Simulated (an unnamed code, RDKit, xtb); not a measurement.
# Isomers of C4H9FO2Si, a sample narrowed down

A sample of isomers of C4H9FO2Si is drawn. Aim: find which of them has the lowest free energy at 298.15 K, then its properties. The sample is small against all isomers, and the most stable one of this formula need not be in it.

The funnel: GFN2-xTB relaxations, single points with a density functional, relaxations at B3LYP-D3(BJ)/def2-SVP, harmonic vibrations (at GFN2-xTB), and a last energy at a higher level. All values are calculated.

## Step 1: Possible bonding patterns

Isomers were taken from a list of plausible structures; this is a sample, not all of them. That gives 14 candidates.

```
label                       SMILES     spin
 c111         FC[C@@H]1CCO[SiH2]O1  singlet
 c269           CC(C)OC(=O)[SiH2]F  singlet
 c276       C[C@H](F)[SiH2]CC(=O)O  singlet
 c279           CO[Si@H](F)CC(C)=O  singlet
 c282            CC1(F)OC[SiH2]CO1  singlet
 c285       C[Si@@H]1OC[C@H](CF)O1  singlet
 c420           CO[Si@H](F)/C=C\CO  singlet
 c637         C[SiH2][C@H](F)COC=O  singlet
 c670           CC[Si@H](CF)C(=O)O  singlet
 c712   CO[C@@H]1C[C@H](F)[SiH2]O1  singlet
 c767              F[SiH2]C1OCCCO1  singlet
 c782       C[SiH2]OC(=O)[C@H](C)F  singlet
 c790         FCC[C@@H]1CO[SiH2]O1  singlet
 c842  C[C@@H]1O[SiH2][C@](C)(F)O1  singlet
```

Candidates are built by distance geometry, with a force field where one applies, in up to four conformers (letters a to d).

## Step 2: First filter: tight binding

All 49 starts are relaxed the same way. One of them, c842a (taken from a list of plausible isomers, embedded by distance geometry and MMFF94), in full:

File start.xyz:

```xyz
17
c842a
C     -1.106356    -1.568471    -2.145068
C     -0.583746    -0.116179    -1.906892
C     -1.376914     0.744895     0.109080
C     -1.873447     2.066274     0.669998
F     -2.101903    -0.250303     0.678532
O      0.668079    -0.170346    -1.255954
O     -1.637956     0.694560    -1.322174
Si     0.448073     0.416018     0.299782
H     -2.051821    -1.545121    -2.665978
H     -0.372510    -2.173404    -2.647455
H     -1.328414    -2.028819    -1.177577
H     -0.438986     0.275355    -2.946418
H      0.785374    -0.674101     1.293879
H      1.298636     1.577240     0.523244
H     -1.394834     2.938335     0.177478
H     -1.817691     2.123353     1.736890
H     -2.982617     2.168146     0.416680
```

Run with:

```bash
xtb start.xyz --gfn 2 --opt
```

The program printed, cut to the lines that bear on the results:

```text
* xtb version 6.7.1
[...]
          :  # basis functions                  47          :
[...]
          :  # electrons                        48          :
[...]
          :  Hamiltonian                  GFN2-xTB          :
[...]
          :  net charge                          0          :
          :  unpaired electrons                  0          :
[...]
   *** convergence criteria satisfied after 12 iterations ***
[...]
   *** GEOMETRY OPTIMIZATION CONVERGED AFTER 11 ITERATIONS ***
[...]
   *** convergence criteria satisfied after 3 iterations ***
[...]
         ::                     SUMMARY                     ::
         :::::::::::::::::::::::::::::::::::::::::::::::::::::
         :: total energy             -27.817535152481 Eh    ::
         :: gradient norm              0.000460409639 Eh/a0 ::
         :: HOMO-LUMO gap              5.171448545946 eV    ::
         ::.................................................::
         :: SCC energy               -28.037840609808 Eh    ::
         :: -> isotropic ES            0.074945210451 Eh    ::
         :: -> anisotropic ES         -0.002149282775 Eh    ::
         :: -> anisotropic XC         -0.005157646681 Eh    ::
         :: -> dispersion             -0.012055328616 Eh    ::
         :: repulsion energy           0.220305457327 Eh    ::
         :: add. restraining           0.000000000000 Eh    ::
         :: total charge               0.000000000000 e     ::
         :::::::::::::::::::::::::::::::::::::::::::::::::::::
[...]
        24        2.0000           -0.4005316             -10.8990 (HOMO)
        25                         -0.2104844              -5.7276 (LUMO)
[...]
     #   Z          covCN         q      C6AA      α(0)
     1   6          3.751    -0.127    22.995     6.839
     2   6          3.847     0.251    16.723     5.817
     3   6          3.515     0.184    18.891     6.418
     4   6          3.756    -0.121    22.877     6.820
     5   9          0.790    -0.294    12.253     4.135
     6   8          1.621    -0.381    20.497     6.111
     7   8          1.727    -0.340    19.707     5.994
     8  14          3.723     0.539    96.122    18.771
     9   1          0.925     0.060     2.194     2.317
    10   1          0.925     0.054     2.273     2.358
    11   1          0.925     0.067     2.115     2.274
    12   1          0.923     0.039     2.457     2.451
    13   1          0.921    -0.045     3.963     3.113
    14   1          0.921    -0.057     4.275     3.234
[...]
     #   Z sym  total        # sym  WBO       # sym  WBO       # sym  WBO
 ---------------------------------------------------------------------------
     1   6      3.991 --     2      0.994    10      0.984    11      0.983
                             9      0.982
     2   6      3.916 --     1      0.994     7      0.980     6      0.973
                            12      0.953
     3   6      3.813 --     4      1.014     7      1.009     5      0.887
                             8      0.789
     4   6      3.992 --     3      1.014    16      0.986    15      0.985
                            17      0.979
     5   9      0.985 --     3      0.887
     6   8      2.260 --     8      1.133     2      0.973
     7   8      2.119 --     3      1.009     2      0.980
     8  14      3.727 --     6      1.133    13      0.883    14      0.881
                             3      0.789
[...]
molecular dipole:
                 x           y           z       tot (Debye)
 q only:        0.810       0.266       0.314
   full:        0.623       0.273       0.037       1.733
molecular quadrupole (traceless):
[...]
          | TOTAL ENERGY              -27.817535152481 Eh   |
          | GRADIENT NORM               0.000460409639 Eh/α |
          | HOMO-LUMO GAP               5.171448545946 eV   |
           -------------------------------------------------
[...]
```

## Step 3: What the search left

49 of the 49 relaxations converged; 2 ended on a minimum already found. 47 distinct structures remain, the lowest 22 here:

```
label  start                 SMILES after     spin  energy (kcal/mol)
c111a  drawn         FC[C@@H]1CCO[SiH2]O1  singlet                0.0
c111c  drawn         FC[C@@H]1CCO[SiH2]O1  singlet                1.6
c111b  drawn         FC[C@@H]1CCO[SiH2]O1  singlet                1.6
c111d  drawn         FC[C@@H]1CCO[SiH2]O1  singlet                1.9
c790d  drawn         FCC[C@@H]1CO[SiH2]O1  singlet                2.1
c790a  drawn         FCC[C@@H]1CO[SiH2]O1  singlet                2.6
c790b  drawn         FCC[C@@H]1CO[SiH2]O1  singlet                3.0
c790c  drawn         FCC[C@@H]1CO[SiH2]O1  singlet                3.9
c279a  drawn           CO[Si@H](F)CC(C)=O  singlet                6.4
c279b  drawn           CO[Si@H](F)CC(C)=O  singlet                6.7
c279c  drawn           CO[Si@H](F)CC(C)=O  singlet                6.8
c279d  drawn           CO[Si@H](F)CC(C)=O  singlet                8.0
c285d  drawn       C[Si@@H]1OC[C@H](CF)O1  singlet               10.0
c285a  drawn       C[Si@@H]1OC[C@H](CF)O1  singlet               11.8
c285c  drawn       C[Si@@H]1OC[C@H](CF)O1  singlet               12.5
c269a  drawn           CC(C)OC(=O)[SiH2]F  singlet               24.8
c842a  drawn  C[C@@H]1O[SiH2][C@](C)(F)O1  singlet               27.0
c767a  drawn              F[SiH2]C1OCCCO1  singlet               29.2
c420a  drawn           CO[Si@H](F)/C=C\CO  singlet               30.0
c420b  drawn           CO[Si@H](F)/C=C\CO  singlet               31.0
c767b  drawn              F[SiH2]C1OCCCO1  singlet               32.0
c767c  drawn              F[SiH2]C1OCCCO1  singlet               32.0
```

## Step 4: Single points on the low minima

A choice of the minima (the low ones first, few conformers of a pattern, up to a cap) and the lowest that fell apart get a single point at r2SCAN-D4/def2-SVP on the tight-binding geometry, and one at HF/STO-3G for comparison. The lowest singlets are also tried as triplets at the same geometry (label ending in t). Within 30 kcal/mol but not screened, among others: c111b, c111d, c790b, c790c, c279c, c279d, c285c. The first, c111a:

File input.yaml:

```yaml
crystal:
  periodic: [false, false, false]
  atoms:
    - symbol: C
      position_ang: [-0.074251, 0.750764, 1.839339]
    - symbol: C
      position_ang: [0.397954, 0.268883, 0.465162]
    - symbol: C
      position_ang: [-0.248676, 1.075124, -0.659842]
    - symbol: C
      position_ang: [0.252299, 0.603242, -2.019554]
    - symbol: F
      position_ang: [0.382693, 2.022012, 2.076174]
    - symbol: O
      position_ang: [-0.023635, -0.753018, -2.247366]
    - symbol: O
      position_ang: [0.084888, -1.093073, 0.377409]
    - symbol: Si
      position_ang: [0.001599, -1.869720, -1.061736]
    - symbol: H
      position_ang: [0.324420, 0.103997, 2.625759]
    - symbol: H
      position_ang: [-1.166443, 0.780173, 1.892836]
    - symbol: H
      position_ang: [1.490680, 0.393804, 0.415391]
    - symbol: H
      position_ang: [-0.020366, 2.131946, -0.526121]
    - symbol: H
      position_ang: [-1.329441, 0.926615, -0.612684]
    - symbol: H
      position_ang: [1.334997, 0.766486, -2.093635]
    - symbol: H
      position_ang: [-0.238380, 1.166163, -2.820757]
    - symbol: H
      position_ang: [1.202167, -2.686181, -1.210967]
    - symbol: H
      position_ang: [-1.271459, -2.563661, -1.076349]
basis:
  gaussian: {orbitals: def2-SVP}
hamiltonian: {xc: {name: r2SCAN}, dispersion: d4}
total_charge: 0
scf: {lower_state_search: "off"}
```

Run with:

```bash
dft run input.yaml --threads 4 --pin off --max-ram 7830MiB --events-out events.jsonl --progress --plain --runs-dir runs
```

The program printed, cut to the lines that bear on the results:

```text
Warning: RAYON_NUM_THREADS=4 ignored (pool sized by the plan → 4); use --threads N
Functional definition: r2SCAN
  name "r2SCAN"
[...]
1784 factors; their error is unknown
[...]
mean field -18967.41670718 eV, -697.0397074120 hartree, gradient 4.3e-6 eV, S^2 0.000000; 0 other end points of the search recorded, 0 dependent functions left out
reference -18967.41671888 eV, -697.0397078421 hartree; 36, 36 occupied and 125, 125 virtual orbitals, 1784 factors
Total energy: -18967.52988793 eV, -697.0438667279 hartree
Checks for a lower state left out: stability, starts, cluster_reference, orbital_swaps, neighbouring_geometries, increment
```

Wall time 2.1 s (4 threads of Arm Neoverse V2, shared host); peak memory 0.23 GiB.

Relative energies in kcal/mol, each column from its lowest structure that stays in one piece:

```
 label                       SMILES     spin  GFN2-xTB  HF/STO-3G  r2SCAN-D4/def2-SVP
 c279b           CO[Si@H](F)CC(C)=O  singlet       6.7       26.3                 0.0
 c279a           CO[Si@H](F)CC(C)=O  singlet       6.4       27.4                 0.8
 c285a       C[Si@@H]1OC[C@H](CF)O1  singlet      11.8        0.0                20.5
 c285d       C[Si@@H]1OC[C@H](CF)O1  singlet      10.0        0.0                21.3
 c269a           CC(C)OC(=O)[SiH2]F  singlet      24.8       32.6                23.8
 c111a         FC[C@@H]1CCO[SiH2]O1  singlet       0.0       13.7                28.6
 c111c         FC[C@@H]1CCO[SiH2]O1  singlet       1.6       15.1                29.5
 c790d         FCC[C@@H]1CO[SiH2]O1  singlet       2.1       12.6                33.4
 c790a         FCC[C@@H]1CO[SiH2]O1  singlet       2.6       13.0                33.4
 c842a  C[C@@H]1O[SiH2][C@](C)(F)O1  singlet      27.0       14.7                44.7
 c767a              F[SiH2]C1OCCCO1  singlet      29.2       23.0                48.8
c279bt           CO[Si@H](F)CC(C)=O  triplet         –          –                87.6
c285at       C[Si@@H]1OC[C@H](CF)O1  triplet         –          –               183.2
```

Measured from c279b, GFN2-xTB misplaces c790d by 38 kcal/mol against r2SCAN-D4/def2-SVP, so minima dropped on its energies alone could hide the lowest isomer.

## Step 5: Third filter: density-functional geometries

3 candidates are relaxed at B3LYP-D3(BJ)/def2-SVP (chosen among the lowest in one piece, one conformer a pattern). The first, c279b:

File input.yaml:

```yaml
crystal:
  periodic: [false, false, false]
  atoms:
    - {symbol: C, position_ang: [-1.749986, 2.181535, 0.067394]}
    - {symbol: C, position_ang: [1.838542, 0.076483, 0.104388]}
    - {symbol: C, position_ang: [1.353578, -1.135382, -0.628676]}
    - {symbol: C, position_ang: [0.911601, -0.873830, -2.045267]}
    - {symbol: F, position_ang: [0.974403, 2.102534, 1.913253]}
    - {symbol: O, position_ang: [-0.601638, 1.381846, -0.057971]}
    - {symbol: O, position_ang: [1.293462, -2.225207, -0.112871]}
    - {symbol: Si, position_ang: [0.402723, 0.838057, 1.079394]}
    - {symbol: H, position_ang: [-1.527993, 3.085873, 0.635459]}
    - {symbol: H, position_ang: [-2.078907, 2.450252, -0.936426]}
    - {symbol: H, position_ang: [-2.543436, 1.629384, 0.573417]}
    - {symbol: H, position_ang: [-0.204753, 0.004785, 2.098238]}
    - {symbol: H, position_ang: [2.598340, -0.217771, 0.825630]}
    - {symbol: H, position_ang: [2.260889, 0.806483, -0.583511]}
    - {symbol: H, position_ang: [1.781433, -0.638610, -2.656503]}
    - {symbol: H, position_ang: [0.241720, -0.017891, -2.058608]}
    - {symbol: H, position_ang: [0.415071, -1.749318, -2.455941]}
basis:
  gaussian: {orbitals: def2-SVP}
hamiltonian: {xc: {name: B3LYP}, dispersion: d3bj}
scf: {lower_state_search: off}
relax: {f_tol: 0.006}
```

Run with:

```bash
dft run input.yaml --threads 4 --pin off --max-ram 7830MiB --events-out events.jsonl --progress --plain --runs-dir runs
```

The program printed, cut to the lines that bear on the results:

```text
Warning: RAYON_NUM_THREADS=4 ignored (pool sized by the plan → 4); use --threads N
[...]
Functional definition: B3LYP
  name "B3LYP"
[...]
1739 factors; integrals over basis functions are off by at most 3.2e-4 eV
[...]
mean field -18975.76413580 eV, -697.3464697558 hartree, gradient 3.4e-6 eV, S^2 0.000000; 0 other end points of the search recorded, 0 dependent functions left out
[...]
reference -18975.76441683 eV, -697.3464800833 hartree; 36, 36 occupied and 125, 125 virtual orbitals, 1739 factors
relax step   1: F+E_penalty+E_count = -18976.44525800 eV  Δ(F+E_penalty+E_count) = +0.000e0 eV  max|allowed force component| = 1.499e0 eV/Å  Δτ_max = 0.0000 Å  (17 SCF iters, accepted)
[...]
relax step   6: F+E_penalty+E_count = -18976.56798631 eV  Δ(F+E_penalty+E_count) = -1.695e-3 eV  max|allowed force component| = 6.833e-2 eV/Å  Δτ_max = 0.0293 Å  (21 SCF iters, accepted)
[...]
Atom 8 at    -1.660826     3.130329     0.344543 Å, force    -0.000235    -0.000065    -0.000062 eV/Å
Atom 9 at    -2.382368     2.000982    -0.839823 Å, force    -0.000151     0.000189     0.000323 eV/Å
Atom 10 at    -2.379543     1.584804     0.898286 Å, force    -0.000314     0.000016     0.000280 eV/Å
Atom 11 at    -0.184144     0.230368     2.149384 Å, force    -0.000026     0.000282    -0.000242 eV/Å
Atom 12 at     2.479299    -0.485400     0.967615 Å, force    -0.000019    -0.000104    -0.000101 eV/Å
Atom 13 at     2.447719     0.678075    -0.402235 Å, force     0.000176     0.000140    -0.000226 eV/Å
Atom 14 at     1.916202    -0.559628    -2.626600 Å, force    -0.000069     0.000041     0.000015 eV/Å
Atom 15 at     0.353899     0.138157    -2.148113 Å, force     0.000169    -0.000144    -0.000276 eV/Å
Atom 16 at     0.451505    -1.607138    -2.605549 Å, force     0.000089     0.000213    -0.000010 eV/Å
Dipole moment:    -0.143007     0.398226    -0.212589 e Å
Checks for a lower state left out: stability, starts, cluster_reference, orbital_swaps, neighbouring_geometries, increment
```

Wall time 51 s (4 threads of Arm Neoverse V2, shared host); peak memory 0.45 GiB.

Energy change by step (eV): 0.0000, -0.0976, -0.1096, -0.1175, -0.1210, -0.1227, -0.1243, -0.1251, -0.1261, -0.1269, -0.1281, -0.1279, -0.1285, -0.1290, -0.1292, -0.1293, -0.1294, -0.1295, -0.1295, -0.1295.

After the run. Bond lengths: C2–C3 1.519 Å, C3–C4 1.513 Å, C1–O6 1.414 Å, C3–O7 1.212 Å, C2–Si8 1.871 Å, F5–Si8 1.629 Å, O6–Si8 1.652 Å, C1–H9 1.104 Å, C1–H10 1.100 Å, C1–H11 1.105 Å, Si8–H12 1.482 Å, C2–H13 1.101 Å, C2–H14 1.102 Å, C4–H15 1.103 Å, C4–H16 1.102 Å, C4–H17 1.098 Å. Some angles: C2–C3–C4 116.1°, C2–C3–O7 121.1°, C4–C3–O7 122.7°, C3–C2–Si8 110.6°, C1–O6–Si8 126.4°, C2–Si8–F5 108.7°, C2–Si8–O6 106.2°, F5–Si8–O6 109.7°, C3–C2–H13 109.1°, C3–C2–H14 112.5°.

## Step 6: The relaxed candidates

```
label     spin  r2SCAN-D4/def2-SVP (kcal/mol)  B3LYP-D3(BJ)/def2-SVP, relaxed (kcal/mol)  time
c279b  singlet                            0.0                                        0.0  51 s
c285a  singlet                           20.5                                       20.8  26 s
c269a  singlet                           23.8                                       24.2  51 s
```

c279b: Bond lengths: C2–C3 1.519 Å, C3–C4 1.513 Å, C1–O6 1.414 Å, C3–O7 1.212 Å, C2–Si8 1.871 Å, F5–Si8 1.629 Å, O6–Si8 1.652 Å, C1–H9 1.104 Å, C1–H10 1.100 Å, C1–H11 1.105 Å, Si8–H12 1.482 Å, C2–H13 1.101 Å, C2–H14 1.102 Å, C4–H15 1.103 Å, C4–H16 1.102 Å, C4–H17 1.098 Å. Some angles: C2–C3–C4 116.1°, C2–C3–O7 121.1°, C4–C3–O7 122.7°, C3–C2–Si8 110.6°, C1–O6–Si8 126.4°, C2–Si8–F5 108.7°, C2–Si8–O6 106.2°, F5–Si8–O6 109.7°, C3–C2–H13 109.1°, C3–C2–H14 112.5°.

c285a: Some bond lengths: C2–C3 1.560 Å, C3–C4 1.518 Å, C4–F5 1.387 Å, C2–O6 1.416 Å, C3–O7 1.421 Å, C1–Si8 1.857 Å, O6–Si8 1.680 Å, O7–Si8 1.689 Å, C1–H9 1.102 Å, C1–H10 1.102 Å, C1–H11 1.100 Å, Si8–H12 1.487 Å, C2–H13 1.105 Å, C2–H14 1.102 Å, C3–H15 1.105 Å, C4–H16 1.104 Å. Some angles: C2–C3–C4 113.1°, C2–C3–O7 107.4°, C4–C3–O7 110.2°, C3–C2–O6 108.5°, C3–C4–F5 110.4°, C2–O6–Si8 111.2°, C3–O7–Si8 110.9°, C1–Si8–O6 112.2°, C1–Si8–O7 114.4°, O6–Si8–O7 96.2°.

c269a: Bond lengths: C1–C2 1.522 Å, C2–C3 1.517 Å, C2–O6 1.459 Å, C4–O6 1.337 Å, C4–O7 1.212 Å, C4–Si8 1.915 Å, F5–Si8 1.627 Å, C1–H9 1.099 Å, C1–H10 1.101 Å, C1–H11 1.101 Å, C2–H12 1.101 Å, C3–H13 1.101 Å, C3–H14 1.100 Å, C3–H15 1.101 Å, Si8–H16 1.483 Å, Si8–H17 1.483 Å. Some angles: C1–C2–C3 113.9°, C1–C2–O6 109.3°, C3–C2–O6 106.1°, C2–O6–C4 118.2°, O6–C4–O7 125.0°, O6–C4–Si8 115.9°, O7–C4–Si8 119.1°, C4–Si8–F5 112.1°, C1–C2–H12 109.4°, C3–C2–H12 110.8°.

## Step 7: Are they minima? Harmonic frequencies

The lowest few in one piece go on as finalists. In this search the thermal terms come from GFN2-xTB at its own nearest minimum. The first, c279b:

File start.xyz:

```xyz
17
c279b
C     -1.798230     2.065242     0.090341
C      1.845516    -0.027785     0.191794
C      1.231170    -1.125836    -0.659570
C      0.967613    -0.776241    -2.107716
F      1.190209     2.270090     1.740783
O     -0.553962     1.424285    -0.113007
O      0.929911    -2.196263    -0.178544
Si     0.511080     0.955186     1.059807
H     -1.660826     3.130329     0.344543
H     -2.382368     2.000982    -0.839823
H     -2.379543     1.584804     0.898286
H     -0.184144     0.230368     2.149384
H      2.479299    -0.485400     0.967615
H      2.447719     0.678075    -0.402235
H      1.916202    -0.559628    -2.626600
H      0.353899     0.138157    -2.148113
H      0.451505    -1.607138    -2.605549
```

Run with:

```bash
xtb start.xyz --gfn 2 --ohess tight
```

The program printed, cut to the lines that bear on the results:

```text
* xtb version 6.7.1
[...]
          :  # basis functions                  47          :
[...]
          :  # electrons                        48          :
[...]
          :  Hamiltonian                  GFN2-xTB          :
[...]
          :  net charge                          0          :
          :  unpaired electrons                  0          :
[...]
   *** convergence criteria satisfied after 12 iterations ***
[...]
   *** GEOMETRY OPTIMIZATION CONVERGED AFTER 25 ITERATIONS ***
[...]
   *** convergence criteria satisfied after 3 iterations ***
[...]
         ::                     SUMMARY                     ::
         :::::::::::::::::::::::::::::::::::::::::::::::::::::
         :: total energy             -27.849898123077 Eh    ::
         :: gradient norm              0.000340418667 Eh/a0 ::
         :: HOMO-LUMO gap              4.104669142874 eV    ::
         ::.................................................::
         :: SCC energy               -28.111708823290 Eh    ::
         :: -> isotropic ES            0.074677747193 Eh    ::
         :: -> anisotropic ES          0.002422266911 Eh    ::
         :: -> anisotropic XC          0.001514592510 Eh    ::
         :: -> dispersion             -0.011049083420 Eh    ::
         :: repulsion energy           0.261810700213 Eh    ::
         :: add. restraining           0.000000000000 Eh    ::
         :: total charge              -0.000000000000 e     ::
         :::::::::::::::::::::::::::::::::::::::::::::::::::::
[...]
        24        2.0000           -0.3906845             -10.6311 (HOMO)
        25                         -0.2398409              -6.5264 (LUMO)
[...]
molecular dipole:
                 x           y           z       tot (Debye)
 q only:       -0.748       0.960      -0.391
   full:       -0.651       1.021      -0.628       3.467
molecular quadrupole (traceless):
[...]
          | TOTAL ENERGY              -27.849898123082 Eh   |
          | TOTAL ENTHALPY            -27.711600310084 Eh   |
          | TOTAL FREE ENERGY         -27.761099049853 Eh   |
          | GRADIENT NORM               0.000340381269 Eh/α |
[...]
```

## Step 8: Thermal terms of the finalists

As xtb prints them, at 298.15 K, with its own treatment of low modes:

```
label                  SMILES     spin  lowest mode (cm⁻¹)  zero-point (kcal/mol)  G − E (kcal/mol)
c279b      CO[Si@H](F)CC(C)=O  singlet                  30                   79.2              55.7
c285a  C[Si@@H]1OC[C@H](CF)O1  singlet                  54                   80.9              59.0
c269a      CC(C)OC(=O)[SiH2]F  singlet                 12i                   78.2              55.2
```

c269a keeps an imaginary mode, a small one that points to a nearly free motion; the harmonic terms are rough for it.

(Continued in part 2 of 2.)
